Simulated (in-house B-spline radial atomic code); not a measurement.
# Pt²⁵⁺: excited configurations in jj coupling

Aim: the energies of several excited configurations of Pt²⁵⁺ above a reference configuration, each from its own self-consistent run.

The numbers are computed with in-house B-spline radial atomic code version 1 (Dirac-Hartree-Fock, average of configuration, Fermi nucleus, basis-set limit), except any that are marked as measured or tabulated.

## (1) The system

- element: platinum (Z = 78)
- charge: +25
- electrons: 53
- configuration: 1s2 2s2 2p6 3s2 3p6 3d10 4s2 4p6 4d10 4f-6 4f+1
- Hamiltonian: Dirac-Coulomb
- nucleus: Fermi, rms radius 5.427 fm

In configurations, a minus sign after the shell means j = l − 1/2 and a plus sign j = l + 1/2; the count of electrons follows.

Settings, as recorded:

```ini
Z = 78
electrons = 53.0
configuration = 1s2 2s2 2p6 3s2 3p6 3d10 4s2 4p6 4d10 4f-6 4f+1
hamiltonian = dirac
method = hf
spin_polarised = False
nucleus = fermi
rms_radius = 5.427
mass_number = 195
atomic_mass = 194.964794325
speed_of_light = 137.035999084
```

The reference is known from an earlier run: -18159.707926 hartree in all. Up to eight levels, counted from the top:

```csv
orbital,occupation,energy (eV),<r> (bohr)
3d5/2,6,-2932.92,0.1716
4s1/2,2,-1477.66,0.4036
4p1/2,2,-1364.34,0.4042
4p3/2,4,-1256.13,0.4317
4d3/2,4,-1072.09,0.4307
4d5/2,6,-1037.65,0.4408
4f5/2,6,-809.30,0.4276
4f7/2,1,-799.58,0.4325
```

## (2) Configuration 1s2 2s2 2p6 3s2 3p6 3d10 4s2 4p6 4d10 4f-5 4f+1 6g-1

Settings: those of step 1 with these lines changed.

```diff
@@ -2,3 +2,3 @@
 electrons = 53.0
-configuration = 1s2 2s2 2p6 3s2 3p6 3d10 4s2 4p6 4d10 4f-6 4f+1
+configuration = 1s2 2s2 2p6 3s2 3p6 3d10 4s2 4p6 4d10 4f-5 4f+1 6g-1
 hamiltonian = dirac
```

The program writes no log. Results of the run, from its result record (rounded, main fields):

```text
{
  "status": "converged",
  "iterations": 9,
  "energy [hartree]": {"total": -18139.8640648, "kinetic": 20774.4518187, "nuclear": -44022.9140569, "coulomb": 5425.07258428, "exact_exchange": -316.474410833},
  "breit [hartree]": {"gaunt": 23.07835, "retardation": -2.440237, "frequency_dependence": -0.4367079},
  "qed [hartree]": {"self_energy": 17.17328, "uehling": -3.426599, "wichmann_kroll": 0.1470353},
  "recoil [hartree]": 0.03136628,
  "total_with_corrections [hartree]": -18105.7375777,
  "orbitals [hartree, bohr; first row names the columns]": [
    ["name", "occ", "eps", "<r>"],
    ["1s1/2", 2.0, -2929.6082, 0.01715],
    ["2s1/2", 2.0, -544.45587, 0.071665],
    ["2p1/2", 2.0, -522.02147, 0.059148],
    ["2p3/2", 4.0, -458.3796, 0.067536],
    ["3s1/2", 2.0, -152.9813, 0.18584],
    ["3p1/2", 2.0, -143.06886, 0.17641],
    ["3p3/2", 4.0, -128.68497, 0.19137],
    ["3d3/2", 4.0, -112.49666, 0.16729],
    ["3d5/2", 6.0, -109.20448, 0.1715],
    ["4s1/2", 2.0, -55.421075, 0.40197],
    ["4p1/2", 2.0, -51.217208, 0.40233],
    ["4p3/2", 4.0, -47.239769, 0.42935],
    ["4d3/2", 4.0, -40.389357, 0.42775],
    ["4d5/2", 6.0, -39.204586, 0.43728],
    ["4f5/2", 5.0, -30.842203, 0.42207],
    ["4f7/2", 1.0, -30.50268, 0.42649],
    ["6g7/2", 1.0, -9.7884109, 1.581]
  ],
  "sum_r [bohr^k]": {"-1": 564.438, "1": 15.53276, "2": 8.504115},
  "energy_minus_base [hartree]": 19.8438615,
  "energy_minus_base_with_corrections [hartree]": 19.8401362
}
```

Wall time 1 s (1 thread, shared host).

energy_minus_base is the energy less that of the reference run.

## (3) Configuration 1s2 2s2 2p6 3s2 3p6 3d10 4s2 4p6 4d10 4f+6 7g+1

Settings: those of step 2 with these lines changed.

```diff
@@ -2,3 +2,3 @@
 electrons = 53.0
-configuration = 1s2 2s2 2p6 3s2 3p6 3d10 4s2 4p6 4d10 4f-5 4f+1 6g-1
+configuration = 1s2 2s2 2p6 3s2 3p6 3d10 4s2 4p6 4d10 4f+6 7g+1
 hamiltonian = dirac
```

Main fields:

```text
{
  "status": "converged",
  "iterations": 9,
  "energy [hartree]": {"total": -18136.4177297, "kinetic": 20769.4081871, "nuclear": -44000.7888483, "coulomb": 5411.68517095, "exact_exchange": -316.722239473},
  "breit [hartree]": {"gaunt": 23.04456, "retardation": -2.440286, "frequency_dependence": -0.4370403},
  "qed [hartree]": {"self_energy": 17.17675, "uehling": -3.426649, "wichmann_kroll": 0.1470374},
  "recoil [hartree]": 0.03136783,
  "total_with_corrections [hartree]": -18102.3219965,
  "orbitals [hartree, bohr; first row names the columns]": [
    ["name", "occ", "eps", "<r>"],
    ["1s1/2", 2.0, -2929.8941, 0.01715],
    ["2s1/2", 2.0, -544.74824, 0.071666],
    ["2p1/2", 2.0, -522.30734, 0.059146],
    ["2p3/2", 4.0, -458.67592, 0.067539],
    ["3s1/2", 2.0, -153.26313, 0.18582],
    ["3p1/2", 2.0, -143.17656, 0.17621],
    ["3p3/2", 4.0, -129.06737, 0.19146],
    ["3d3/2", 4.0, -112.46976, 0.16677],
    ["3d5/2", 6.0, -109.70514, 0.17182],
    ["4s1/2", 2.0, -55.660504, 0.40181],
    ["4p1/2", 2.0, -51.163277, 0.40242],
    ["4p3/2", 4.0, -47.608822, 0.4289],
    ["4d3/2", 4.0, -40.077912, 0.42877],
    ["4d5/2", 6.0, -39.793269, 0.43599],
    ["4f7/2", 6.0, -30.877675, 0.42529],
    ["7g9/2", 1.0, -7.1727872, 2.3131]
  ],
  "sum_r [bohr^k]": {"-1": 564.1544, "1": 16.27384, "2": 11.7601},
  "energy_minus_base [hartree]": 23.2901966,
  "energy_minus_base_with_corrections [hartree]": 23.2557174
}
```

Wall time 1.2 s (1 thread, shared host).

Radial density 4πr²n(r) and radial functions P(r) = rR(r):

```csv
r (bohr),4πr²n,4f7/2,7g9/2
0.00186,24.29,0.0000,0.0000
0.00290,42.89,0.0000,0.0000
0.00450,68.87,0.0000,0.0000
0.00700,96.87,0.0000,0.0000
0.0109,112.2,0.0002,0.0000
0.0169,105.3,0.0010,0.0000
0.0263,101.5,0.0046,0.0000
0.0408,132.7,0.0205,0.0001
0.0634,138.5,0.0809,0.0010
0.0985,114.3,0.2679,0.0058
0.153,132.7,0.6968,0.0284
0.238,72.52,1.3157,0.1113
0.370,75.11,1.6122,0.3149
0.575,32.96,1.1099,0.5296
0.893,1.723,0.3334,0.1222
1.39,0.3602,0.0261,-0.5952
2.16,0.3425,0.0003,0.5853
3.35,0.2239,0.0000,0.4732
5.21,0.0001892,0.0000,0.0138
8.10,2.289e-10,0.0000,0.0000
```

On the record's full grid the radial density has clear maxima near r = 0.011, 0.051, 0.15, 0.37, 1.4, 2.7 bohr.

X-ray form factor of the spherical density:

```csv
sinθ/λ (1/Å),f (electrons)
0,53.000
0.1,52.210
0.2,50.476
0.3,48.469
0.4,46.030
0.6,39.867
0.8,33.493
1,27.766
1.4,19.980
1.8,16.038
2.5,12.076
4,6.352
6,4.166
```

## (4) Run with 1s2 2s2 2p6 3s2 3p6 3d10 4s2 4p6 4d10 4f-2 4f+4 7p-1

Settings: those of step 3 with these lines changed.

```diff
@@ -2,3 +2,3 @@
 electrons = 53.0
-configuration = 1s2 2s2 2p6 3s2 3p6 3d10 4s2 4p6 4d10 4f+6 7g+1
+configuration = 1s2 2s2 2p6 3s2 3p6 3d10 4s2 4p6 4d10 4f-2 4f+4 7p-1
 hamiltonian = dirac
```

Main fields:

```text
{
  "status": "converged",
  "iterations": 9,
  "energy [hartree]": {"total": -18139.4841001, "kinetic": 20774.0534688, "nuclear": -44014.3424408, "coulomb": 5415.02293624, "exact_exchange": -314.218064306},
  "breit [hartree]": {"gaunt": 23.06123, "retardation": -2.441305, "frequency_dependence": -0.4367888},
  "qed [hartree]": {"self_energy": 17.17568, "uehling": -3.426706, "wichmann_kroll": 0.1470407},
  "recoil [hartree]": 0.03136691,
  "total_with_corrections [hartree]": -18105.3735754,
  "orbitals [hartree, bohr; first row names the columns]": [
    ["name", "occ", "eps", "<r>"],
    ["1s1/2", 2.0, -2929.7274, 0.01715],
    ["2s1/2", 2.0, -544.60287, 0.071667],
    ["2p1/2", 2.0, -522.16459, 0.059147],
    ["2p3/2", 4.0, -458.52702, 0.067539],
    ["3s1/2", 2.0, -153.14537, 0.18584],
    ["3p1/2", 2.0, -143.13118, 0.17629],
    ["3p3/2", 4.0, -128.9092, 0.19144],
    ["3d3/2", 4.0, -112.47268, 0.16699],
    ["3d5/2", 6.0, -109.49629, 0.17171],
    ["4s1/2", 2.0, -55.578353, 0.40189],
    ["4p1/2", 2.0, -51.202829, 0.40233],
    ["4p3/2", 4.0, -47.473508, 0.42909],
    ["4d3/2", 4.0, -40.214679, 0.42834],
    ["4d5/2", 6.0, -39.568667, 0.4365],
    ["4f5/2", 2.0, -30.876213, 0.42218],
    ["4f7/2", 4.0, -30.737046, 0.42575],
    ["7p1/2", 1.0, -10.09524, 1.9085]
  ],
  "sum_r [bohr^k]": {"-1": 564.3281, "1": 15.86732, "2": 9.721697},
  "energy_minus_base [hartree]": 20.2238262,
  "energy_minus_base_with_corrections [hartree]": 20.2041385
}
```

Wall time 1.1 s (1 thread, shared host).

## (5) 1s2 2s2 2p6 3s2 3p6 3d10 4s2 4p6 4d10 4f-1 4f+5 5p+1

Settings: those of step 4 with these lines changed.

```diff
@@ -2,3 +2,3 @@
 electrons = 53.0
-configuration = 1s2 2s2 2p6 3s2 3p6 3d10 4s2 4p6 4d10 4f-2 4f+4 7p-1
+configuration = 1s2 2s2 2p6 3s2 3p6 3d10 4s2 4p6 4d10 4f-1 4f+5 5p+1
 hamiltonian = dirac
```

Main fields:

```text
{
  "status": "converged",
  "iterations": 9,
  "energy [hartree]": {"total": -18152.2910927, "kinetic": 20786.1953477, "nuclear": -44073.0218008, "coulomb": 5449.96561548, "exact_exchange": -315.430255048},
  "breit [hartree]": {"gaunt": 23.06966, "retardation": -2.444349, "frequency_dependence": -0.4384329},
  "qed [hartree]": {"self_energy": 17.17794, "uehling": -3.426532, "wichmann_kroll": 0.1470334},
  "recoil [hartree]": 0.03138619,
  "total_with_corrections [hartree]": -18118.1743928,
  "orbitals [hartree, bohr; first row names the columns]": [
    ["name", "occ", "eps", "<r>"],
    ["1s1/2", 2.0, -2928.98, 0.01715],
    ["2s1/2", 2.0, -543.89354, 0.071669],
    ["2p1/2", 2.0, -521.43841, 0.05915],
    ["2p3/2", 4.0, -457.82167, 0.067541],
    ["3s1/2", 2.0, -152.47991, 0.18586],
    ["3p1/2", 2.0, -142.41963, 0.17629],
    ["3p3/2", 4.0, -128.2716, 0.19147],
    ["3d3/2", 4.0, -111.73512, 0.16692],
    ["3d5/2", 6.0, -108.8688, 0.1718],
    ["4s1/2", 2.0, -54.969465, 0.40208],
    ["4p1/2", 2.0, -50.521927, 0.40277],
    ["4p3/2", 4.0, -46.907723, 0.42938],
    ["4d3/2", 4.0, -39.493634, 0.42925],
    ["4d5/2", 6.0, -39.035646, 0.43702],
    ["4f5/2", 1.0, -30.224479, 0.42347],
    ["4f7/2", 5.0, -30.153437, 0.42682],
    ["5p3/2", 1.0, -23.012571, 0.83273]
  ],
  "sum_r [bohr^k]": {"-1": 565.0804, "1": 14.81139, "2": 6.45593},
  "energy_minus_base [hartree]": 7.41683362,
  "energy_minus_base_with_corrections [hartree]": 7.40332108
}
```

Run time: 0.89 s. Hardware: 1 thread, shared host.

## (6) The excitation energies

| net move | configuration | energy above the reference (eV) | with Breit, QED, recoil (eV) | largest <r> (bohr) |
| --- | --- | --- | --- | --- |
| 5×4f5/2 → 4×4f7/2, 5p3/2 | 1s2 2s2 2p6 3s2 3p6 3d10 4s2 4p6 4d10 4f-1 4f+5 5p+1 | 201.82 | 201.45 | 0.833 |
| 4f5/2 → 6g7/2 | 1s2 2s2 2p6 3s2 3p6 3d10 4s2 4p6 4d10 4f-5 4f+1 6g-1 | 539.98 | 539.88 | 1.58 |
| 4×4f5/2 → 3×4f7/2, 7p1/2 | 1s2 2s2 2p6 3s2 3p6 3d10 4s2 4p6 4d10 4f-2 4f+4 7p-1 | 550.32 | 549.78 | 1.91 |
| 6×4f5/2 → 5×4f7/2, 7g9/2 | 1s2 2s2 2p6 3s2 3p6 3d10 4s2 4p6 4d10 4f+6 7g+1 | 633.76 | 632.82 | 2.31 |

What this shows: The energies run from 201.82 eV (5×4f5/2 → 4×4f7/2, 5p3/2) to 633.76 eV (6×4f5/2 → 5×4f7/2, 7g9/2). These are averages over configurations, without correlation, not spectroscopic levels.
